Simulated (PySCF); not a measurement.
# C4H5Al: electronic structure in real space

The runs use PySCF 2.14.0; levels as typed in each script, gas phase, geometry from GFN2-xTB.

## (1) Starting geometry

SMILES `[AlH]1C=CC=C1`, 10 atoms, charge 0, spin multiplicity 1.

Bond lengths: Al1–C2 1.967 Å, Al1–C5 1.966 Å, Al1–H6 1.542 Å, C2–C3 1.352 Å, C2–H7 1.085 Å, C3–C4 1.464 Å, C3–H8 1.087 Å, C4–C5 1.352 Å, C4–H9 1.087 Å, C5–H10 1.085 Å. Angles: C2–Al1–C5 94.8°, C2–Al1–H6 132.5°, C5–Al1–H6 132.6°, Al1–C2–C3 100.6°, Al1–C2–H7 141.3°, C3–C2–H7 118.1°, C2–C3–C4 122.0°, C2–C3–H8 122.6°, C4–C3–H8 115.4°, C3–C4–C5 122.0°, C3–C4–H9 115.4°, C5–C4–H9 122.6°, Al1–C5–C4 100.6°, Al1–C5–H10 141.3°, C4–C5–H10 118.1°.

As a file:

```mol
C4H5Al
  3D, bonds by distance, orders not assigned

 10 10  0  0  0  0  0  0  0  0999 V2000
   -1.2831    0.0001    0.0000 Al  0  0
    0.0480    1.4483    0.0000 C   0  0
    1.1951    0.7319    0.0000 C   0  0
    1.1947   -0.7324    0.0000 C   0  0
    0.0471   -1.4482    0.0000 C   0  0
   -2.8249    0.0021    0.0000 H   0  0
    0.1216    2.5305    0.0000 H   0  0
    2.1772    1.1980    0.0000 H   0  0
    2.1765   -1.1991    0.0000 H   0  0
    0.1202   -2.5304    0.0000 H   0  0
  1  2  8  0
  2  3  8  0
  3  4  8  0
  4  5  8  0
  1  6  8  0
  2  7  8  0
  3  8  8  0
  4  9  8  0
  5 10  8  0
  1  5  8  0
M  END
```

## (2) Localised orbitals (BLYP/6-311g**)

The input, input.py:

```python
import numpy as np
from pyscf import gto, scf, dft, lo
from pyscf.data.elements import chemcore

def solve(mol, dm0=None, hcore=None):
    mf = (dft.UKS if mol.spin else dft.RKS)(mol, xc='blyp')
    mf.grids.level = 3
    mf = mf.density_fit(auxbasis='def2-universal-jkfit')
    mf.conv_tol, mf.max_cycle = 1e-8, 80
    if hcore is not None:
        mf.get_hcore = lambda *args: hcore
    mf.kernel(dm0)
    if not mf.converged:
        mf = mf.newton().run(mf.mo_coeff, mf.mo_occ, max_cycle=30)
    assert mf.converged, 'SCF not converged'
    return mf

mol = gto.M(atom='''
Al    -1.28306     0.00008     0.00000
C      0.04796     1.44830     0.00000
C      1.19506     0.73188     0.00000
C      1.19466    -0.73238     0.00000
C      0.04715    -1.44817     0.00000
H     -2.82490     0.00211     0.00000
H      0.12165     2.53048     0.00000
H      2.17720     1.19803     0.00000
H      2.17654    -1.19908     0.00000
H      0.12024    -2.53038     0.00000
''', basis='6-311g**', charge=0, spin=0, verbose=4)
mf = solve(mol)
occ_all = mf.mo_coeff[:, mf.mo_occ > 0]
occ = occ_all[:, chemcore(mol):]
pm = lo.PM(mol, occ, pop_method='meta_lowdin')
loc = pm.kernel()
for _ in range(5):
    new, stable = pm.stability_jacobi(return_status=True)
    if stable:
        break
    loc = pm.kernel(new)
fock, s = mf.get_fock(), mf.get_ovlp()
ortho = lo.orth_ao(mol, 'meta_lowdin')
labels = mol.ao_labels(fmt=None)
vir = loc[:, :0]
both = np.hstack([loc, vir])
p = (ortho.T @ s @ both) ** 2
pop = np.array([p[[l[0] == a for l in labels]].sum(0) for a in range(mol.natm)])
spd = np.array([[p[[l[0] == a and l[2][-1] == k for l in labels]].sum(0) for k in 'spd'] for a in range(mol.natm)])
eps = np.einsum('pi,pq,qi->i', both, fock, both)
for i in np.argsort(eps):
    top = np.argsort(-pop[:, i])[:3]
    print('%3d %s %9.4f Eh ' % (i + 1, 'occ' if i < loc.shape[1] else 'vir', eps[i]), '  '.join('%s%d %.3f' % (mol.atom_symbol(a), a + 1, pop[a, i]) for a in top))
np.savez('result.npz', c=both, nocc=loc.shape[1], pop=pop, spd=spd, eps=eps, e=mf.e_tot)
```

Started as:

```console
$ OMP_NUM_THREADS=1 python input.py
```

What time and memory should one allow on 1 thread of Arm Neoverse V1, shared host?

About 19 s, with a peak of 0.48 GiB.
